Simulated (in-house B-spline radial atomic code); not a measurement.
**Ra¹⁰⁺: excited configurations**

Wanted: excitation energies of Ra¹⁰⁺ as differences of total energies (ΔSCF).

Program: in-house B-spline radial atomic code version 1. Level of theory: scalar-relativistic (spin-free one-electron X2C) TPSS, spin-polarised, spherical fractional occupations, Fermi nucleus, basis-set limit. These are calculated values, not measurements, unless marked.

## (1) Starting point

| Property | Result |
| --- | --- |
| element | radium (Z = 88) |
| charge | +10 |
| electrons | 78 |
| configuration | [Xe] 4f14 5d10 |
| Hamiltonian | scalar-relativistic (X2C) |
| nucleus | Fermi, rms radius 5.721 fm |

Outer shells as boxes (Hund's rule):

[Xe] 4f14 5d10
```
[Xe] core
4f [↑↓][↑↓][↑↓][↑↓][↑↓][↑↓][↑↓]
5d [↑↓][↑↓][↑↓][↑↓][↑↓]
```

Where spins are not typed, each open shell is filled with up spins first.

Settings of the run:

```ini
Z = 88
electrons = 78.0
configuration = [Xe] 4f14 5d10
hamiltonian = x2c
method = tpss,tpss
spin_polarised = True
nucleus = fermi
rms_radius = 5.7211
mass_number = 226
atomic_mass = 226.025408186
speed_of_light = 137.035999084
```

From the earlier run of the reference: total energy -24956.449768 hartree. Levels, eight at most:

```tsv
orbital	occupation	energy (eV)	<r> (bohr)
4f down	7	-405.16	0.3873
4f up	7	-405.16	0.3873
5s down	1	-372.89	0.7308
5s up	1	-372.89	0.7308
5p down	3	-291.44	0.8160
5p up	3	-291.44	0.8160
5d down	5	-197.41	0.9604
5d up	5	-197.41	0.9604
```

## (2) [Kr] 4d9 4f14 5s2 5p6 5d10 6f1

The settings differ from step 1 so:

```diff
@@ -2,3 +2,3 @@
 electrons = 78.0
-configuration = [Xe] 4f14 5d10
+configuration = [Kr] 4d9 4f14 5s2 5p6 5d10 6f1
 hamiltonian = x2c
```

Main fields of the result record, rounded:

```text
{
  "status": "converged",
  "scf [iteration, energy, orbital gradient]": [
    [1, -24931.7905075, 0.132],
    [2, -24931.7961399, 0.00264],
    [3, -24931.7961911, 0.000752],
    [4, -24931.796192, 0.000313],
    [5, -24931.7961921, 3.72e-05],
    [6, -24931.7961921, 8.73e-06],
    [7, -24931.7961921, 2.64e-06],
    [8, -24931.7961921, 6.73e-07]
  ],
  "energy [hartree]": {"total": -24931.7961922, "kinetic": 29881.6098512, "nuclear": -63341.152959, "coulomb": 8968.09894215, "xc": -440.352026466},
  "orbitals [hartree, bohr; first row names the columns]": [
    ["name", "occ", "eps", "<r>"],
    ["1s up", 1.0, -3819.5152, 0.013649],
    ["1s down", 1.0, -3819.5152, 0.013649],
    ["2s up", 1.0, -707.01168, 0.060213],
    ["2s down", 1.0, -706.97772, 0.060211],
    ["2p up", 3.0, -600.86783, 0.055607],
    ["2p down", 3.0, -600.83857, 0.055605],
    ["3s up", 1.0, -180.19848, 0.1571],
    ["3s down", 1.0, -180.18433, 0.1571],
    ["3p up", 3.0, -150.1778, 0.1599],
    ["3p down", 3.0, -150.16077, 0.15989],
    ["3d up", 5.0, -120.52788, 0.14614],
    ["3d down", 5.0, -120.49644, 0.14615],
    ["4s up", 1.0, -48.853498, 0.34288],
    ["4s down", 1.0, -48.779518, 0.3429],
    ["4p up", 3.0, -38.917911, 0.36575],
    ["4p down", 3.0, -38.84609, 0.36583],
    ["4d up", 5.0, -27.788563, 0.38176],
    ["4d down", 4.0, -27.71892, 0.38194],
    ["4f up", 7.0, -16.03823, 0.38261],
    ["4f down", 7.0, -15.980477, 0.38284],
    ["5s up", 1.0, -14.403602, 0.72185],
    ["5s down", 1.0, -14.385446, 0.72233],
    ["5p up", 3.0, -11.33796, 0.80277],
    ["5p down", 3.0, -11.323457, 0.80329],
    ["5d up", 5.0, -7.7853302, 0.9346],
    ["5d down", 5.0, -7.7736882, 0.93558],
    ["6f up", 1.0, -2.6177746, 2.5261]
  ],
  "sum_r [bohr^k]": {"-1": 754.7217, "1": 33.03098, "2": 28.13533},
  "energy_minus_base [hartree]": 24.6535763
}
```

Wall time 0.31 s (1 thread, shared host).

energy_minus_base is the energy less that of the reference run. Meta-GGA runs start from a PBE run whose iterations are not counted.

Radial density 4πr²n(r) and radial functions P(r) = rR(r):

```tsv
r (bohr)	4πr²n	4d down	6f up
0.00172	52.54	0.0002	0.0000
0.00270	79.48	0.0007	0.0000
0.00423	109.3	0.0023	0.0000
0.00663	130.5	0.0074	0.0000
0.0104	128.5	0.0232	0.0001
0.0163	111.2	0.0692	0.0004
0.0255	124.8	0.1892	0.0018
0.0401	168.0	0.4563	0.0077
0.0628	146.5	0.8678	0.0288
0.0985	144.9	1.0915	0.0886
0.154	144.5	0.3957	0.2005
0.242	98.01	-1.1775	0.2881
0.380	96.15	-1.7899	0.1469
0.595	37.28	-0.8750	-0.2541
0.933	25.09	-0.1378	-0.4724
1.46	3.460	-0.0049	0.0142
2.29	0.5797	0.0000	0.7319
3.60	0.1870	0.0000	0.4325
5.64	0.001190	0.0000	0.0345
8.84	3.396e-08	0.0000	0.0002
```

On the record's full grid the radial density has clear maxima near r = 0.0083, 0.040, 0.12, 0.30 bohr.

## (3) Configuration [Kr] 4d9 4f14 5s2 5p6 5d10 6d1

The settings differ from step 2 so:

```diff
@@ -2,3 +2,3 @@
 electrons = 78.0
-configuration = [Kr] 4d9 4f14 5s2 5p6 5d10 6f1
+configuration = [Kr] 4d9 4f14 5s2 5p6 5d10 6d1
 hamiltonian = x2c
```

Results of the run:

```text
{
  "status": "converged",
  "scf [iteration, energy, orbital gradient]": [
    [1, -24932.8802269, 0.132],
    [2, -24932.8856405, 0.00268],
    [3, -24932.8856936, 0.000751],
    [4, -24932.8856945, 0.000313],
    [5, -24932.8856947, 3.69e-05],
    [6, -24932.8856947, 8.53e-06],
    [7, -24932.8856947, 2.68e-06],
    [8, -24932.8856947, 6.71e-07]
  ],
  "energy [hartree]": {"total": -24932.8856947, "kinetic": 29882.7497913, "nuclear": -63351.0077066, "coulomb": 8975.7891875, "xc": -440.416966878},
  "orbitals [hartree, bohr; first row names the columns]": [
    ["name", "occ", "eps", "<r>"],
    ["1s up", 1.0, -3819.4028, 0.013649],
    ["1s down", 1.0, -3819.4028, 0.013649],
    ["2s up", 1.0, -706.90288, 0.060213],
    ["2s down", 1.0, -706.86735, 0.060212],
    ["2p up", 3.0, -600.75838, 0.055607],
    ["2p down", 3.0, -600.72778, 0.055605],
    ["3s up", 1.0, -180.09816, 0.1571],
    ["3s down", 1.0, -180.08478, 0.1571],
    ["3p up", 3.0, -150.07749, 0.1599],
    ["3p down", 3.0, -150.06118, 0.1599],
    ["3d up", 5.0, -120.42715, 0.14615],
    ["3d down", 5.0, -120.39553, 0.14615],
    ["4s up", 1.0, -48.755036, 0.34288],
    ["4s down", 1.0, -48.680584, 0.34291],
    ["4p up", 3.0, -38.819504, 0.36575],
    ["4p down", 3.0, -38.747173, 0.36583],
    ["4d up", 5.0, -27.690408, 0.38178],
    ["4d down", 4.0, -27.620006, 0.38195],
    ["4f up", 7.0, -15.940794, 0.38265],
    ["4f down", 7.0, -15.882624, 0.38285],
    ["5s up", 1.0, -14.310696, 0.72191],
    ["5s down", 1.0, -14.290657, 0.72243],
    ["5p up", 3.0, -11.245388, 0.80309],
    ["5p down", 3.0, -11.229608, 0.80346],
    ["5d up", 5.0, -7.6961159, 0.93675],
    ["5d down", 5.0, -7.6813928, 0.93621],
    ["6d up", 1.0, -3.652852, 1.9639]
  ],
  "sum_r [bohr^k]": {"-1": 754.8336, "1": 32.48487, "2": 25.30319},
  "energy_minus_base [hartree]": 23.5640738
}
```

Wall time 0.26 s (1 thread, shared host).

## (4) Configuration [Xe] 4f14 5d9 6f1

The settings differ from step 3 so:

```diff
@@ -2,3 +2,3 @@
 electrons = 78.0
-configuration = [Kr] 4d9 4f14 5s2 5p6 5d10 6d1
+configuration = [Xe] 4f14 5d9 6f1
 hamiltonian = x2c
```

Results of the run:

```text
{
  "status": "converged",
  "scf [iteration, energy, orbital gradient]": [
    [1, -24951.5149799, 0.132],
    [2, -24951.5204986, 0.0025],
    [3, -24951.520551, 0.000742],
    [4, -24951.5205517, 0.000313],
    [5, -24951.5205518, 3.03e-05],
    [6, -24951.5205518, 6.74e-06],
    [7, -24951.5205518, 2.79e-06],
    [8, -24951.5205518, 6.72e-07]
  ],
  "energy [hartree]": {"total": -24951.5205518, "kinetic": 29900.7158923, "nuclear": -63427.3763084, "coulomb": 9016.87714903, "xc": -441.737284689},
  "orbitals [hartree, bohr; first row names the columns]": [
    ["name", "occ", "eps", "<r>"],
    ["1s up", 1.0, -3818.5172, 0.013649],
    ["1s down", 1.0, -3818.5174, 0.013649],
    ["2s up", 1.0, -706.0043, 0.060215],
    ["2s down", 1.0, -705.99809, 0.060215],
    ["2p up", 3.0, -599.85755, 0.055609],
    ["2p down", 3.0, -599.85223, 0.055609],
    ["3s up", 1.0, -179.33868, 0.15713],
    ["3s down", 1.0, -179.33536, 0.15713],
    ["3p up", 3.0, -149.31858, 0.15995],
    ["3p down", 3.0, -149.31458, 0.15994],
    ["3d up", 5.0, -119.64375, 0.14621],
    ["3d down", 5.0, -119.63743, 0.14621],
    ["4s up", 1.0, -48.140438, 0.34368],
    ["4s down", 1.0, -48.133921, 0.3437],
    ["4p up", 3.0, -38.237658, 0.36699],
    ["4p down", 3.0, -38.232241, 0.36701],
    ["4d up", 5.0, -27.131684, 0.38391],
    ["4d down", 5.0, -27.125001, 0.38388],
    ["5s up", 1.0, -14.174612, 0.72866],
    ["5s down", 1.0, -14.137759, 0.72797],
    ["5p up", 3.0, -11.162646, 0.8115],
    ["5p down", 3.0, -11.118836, 0.81103],
    ["4f up", 7.0, -15.393488, 0.38699],
    ["4f down", 7.0, -15.38445, 0.38682],
    ["5d up", 5.0, -7.6677712, 0.94749],
    ["5d down", 4.0, -7.6215875, 0.94836],
    ["6f up", 1.0, -2.5982908, 2.5485]
  ],
  "sum_r [bohr^k]": {"-1": 755.6979, "1": 32.76606, "2": 27.8821},
  "energy_minus_base [hartree]": 4.92921664
}
```

Wall time 0.29 s (1 thread, shared host).

## (5) [Xe] 4f14 5d9 6s1

The settings differ from step 4 so:

```diff
@@ -2,3 +2,3 @@
 electrons = 78.0
-configuration = [Xe] 4f14 5d9 6f1
+configuration = [Xe] 4f14 5d9 6s1
 hamiltonian = x2c
```

Results of the run:

```text
{
  "status": "converged",
  "scf [iteration, energy, orbital gradient]": [
    [1, -24954.6795124, 0.132],
    [2, -24954.6845507, 0.00253],
    [3, -24954.6846086, 0.000738],
    [4, -24954.6846091, 0.000313],
    [5, -24954.6846092, 2.99e-05],
    [6, -24954.6846092, 6.08e-06],
    [7, -24954.6846092, 2.74e-06],
    [8, -24954.6846092, 6.77e-07]
  ],
  "energy [hartree]": {"total": -24954.6846092, "kinetic": 29905.4447422, "nuclear": -63453.8195775, "coulomb": 9035.71985991, "xc": -442.029633882},
  "orbitals [hartree, bohr; first row names the columns]": [
    ["name", "occ", "eps", "<r>"],
    ["1s up", 1.0, -3818.243, 0.013649],
    ["1s down", 1.0, -3818.2389, 0.013649],
    ["2s up", 1.0, -705.74867, 0.060216],
    ["2s down", 1.0, -705.74067, 0.060216],
    ["2p up", 3.0, -599.60111, 0.05561],
    ["2p down", 3.0, -599.59427, 0.05561],
    ["3s up", 1.0, -179.09274, 0.15714],
    ["3s down", 1.0, -179.0891, 0.15713],
    ["3p up", 3.0, -149.07253, 0.15995],
    ["3p down", 3.0, -149.06836, 0.15995],
    ["3d up", 5.0, -119.39763, 0.14621],
    ["3d down", 5.0, -119.39095, 0.14621],
    ["4s up", 1.0, -47.89668, 0.34369],
    ["4s down", 1.0, -47.888842, 0.34371],
    ["4p up", 3.0, -37.994611, 0.36703],
    ["4p down", 3.0, -37.987344, 0.36702],
    ["4d up", 5.0, -26.889752, 0.38397],
    ["4d down", 5.0, -26.880572, 0.38391],
    ["5s up", 1.0, -13.942903, 0.72919],
    ["5s down", 1.0, -13.903801, 0.72832],
    ["5p up", 3.0, -10.935447, 0.81332],
    ["5p down", 3.0, -10.887951, 0.81181],
    ["4f up", 7.0, -15.152634, 0.38709],
    ["4f down", 7.0, -15.141214, 0.38689],
    ["5d up", 5.0, -7.4578703, 0.95413],
    ["5d down", 4.0, -7.3982028, 0.95145],
    ["6s up", 1.0, -5.6305971, 1.4649]
  ],
  "sum_r [bohr^k]": {"-1": 756.0065, "1": 31.73849, "2": 23.10081},
  "energy_minus_base [hartree]": 1.76515923
}
```

Wall time 0.27 s (1 thread, shared host).

## (6) Configuration [Xe] 4f13 5d10 6s1

The settings differ from step 5 so:

```diff
@@ -2,3 +2,3 @@
 electrons = 78.0
-configuration = [Xe] 4f14 5d9 6s1
+configuration = [Xe] 4f13 5d10 6s1
 hamiltonian = x2c
```

Results of the run:

```text
{
  "status": "converged",
  "scf [iteration, energy, orbital gradient]": [
    [1, -24946.7070512, 0.132],
    [2, -24946.7122793, 0.00249],
    [3, -24946.7123345, 0.000737],
    [4, -24946.7123352, 0.000307],
    [5, -24946.7123353, 2.96e-05],
    [6, -24946.7123353, 8.76e-06],
    [7, -24946.7123353, 2.55e-06],
    [8, -24946.7123353, 6.74e-07]
  ],
  "energy [hartree]": {"total": -24946.7123353, "kinetic": 29899.3629407, "nuclear": -63395.1731613, "coulomb": 8990.03219535, "xc": -440.934310087},
  "orbitals [hartree, bohr; first row names the columns]": [
    ["name", "occ", "eps", "<r>"],
    ["1s up", 1.0, -3818.9222, 0.013649],
    ["1s down", 1.0, -3818.9179, 0.013649],
    ["2s up", 1.0, -706.48871, 0.060219],
    ["2s down", 1.0, -706.48612, 0.060219],
    ["2p up", 3.0, -600.33402, 0.055614],
    ["2p down", 3.0, -600.33164, 0.055614],
    ["3s up", 1.0, -179.95604, 0.15715],
    ["3s down", 1.0, -179.92124, 0.15712],
    ["3p up", 3.0, -149.9345, 0.15996],
    ["3p down", 3.0, -149.89658, 0.15993],
    ["3d up", 5.0, -120.24943, 0.14623],
    ["3d down", 5.0, -120.21835, 0.1462],
    ["4s up", 1.0, -48.606019, 0.34284],
    ["4s down", 1.0, -48.543851, 0.34288],
    ["4p up", 3.0, -38.666122, 0.36573],
    ["4p down", 3.0, -38.606588, 0.3658],
    ["4d up", 5.0, -27.535063, 0.38178],
    ["4d down", 5.0, -27.475643, 0.38191],
    ["5s up", 1.0, -14.168949, 0.72247],
    ["5s down", 1.0, -14.144939, 0.72284],
    ["5p up", 3.0, -11.108499, 0.80465],
    ["5p down", 3.0, -11.08753, 0.80427],
    ["4f up", 7.0, -15.814736, 0.38229],
    ["4f down", 6.0, -15.749741, 0.38264],
    ["5d up", 5.0, -7.5733697, 0.94108],
    ["5d down", 5.0, -7.5464904, 0.9388],
    ["6s up", 1.0, -5.6695416, 1.4554]
  ],
  "sum_r [bohr^k]": {"-1": 755.3424, "1": 32.01508, "2": 23.45002},
  "energy_minus_base [hartree]": 9.73743316
}
```

It took 0.26 s on 1 thread, shared host.

## (7) Energies above the reference

| net move | configuration | 2|M_S|+1 | energy above the reference (eV) | largest <r> (bohr) |
| --- | --- | --- | --- | --- |
| 5d → 6s | [Xe] 4f14 5d9 6s1 | 3 | 48.032 | 1.46 |
| 5d → 6f | [Xe] 4f14 5d9 6f1 | 3 | 134.13 | 2.55 |
| 4f → 6s | [Xe] 4f13 5d10 6s1 | 3 | 264.97 | 1.46 |
| 4d → 6d | [Kr] 4d9 4f14 5s2 5p6 5d10 6d1 | 3 | 641.21 | 1.96 |
| 4d → 6f | [Kr] 4d9 4f14 5s2 5p6 5d10 6f1 | 3 | 670.86 | 2.53 |

At the bottom stands 5d → 6s (48.032 eV), at the top 4d → 6f (670.86 eV). 2 of them lie more than 60 % above minus the reference's highest level (197.41 eV), in the range where a state can decay by emitting an electron. The reference has 2|M_S|+1 = 1; 5 of the configurations differ from it in spin. These are spherical averages at the typed spins, not spectroscopic levels.
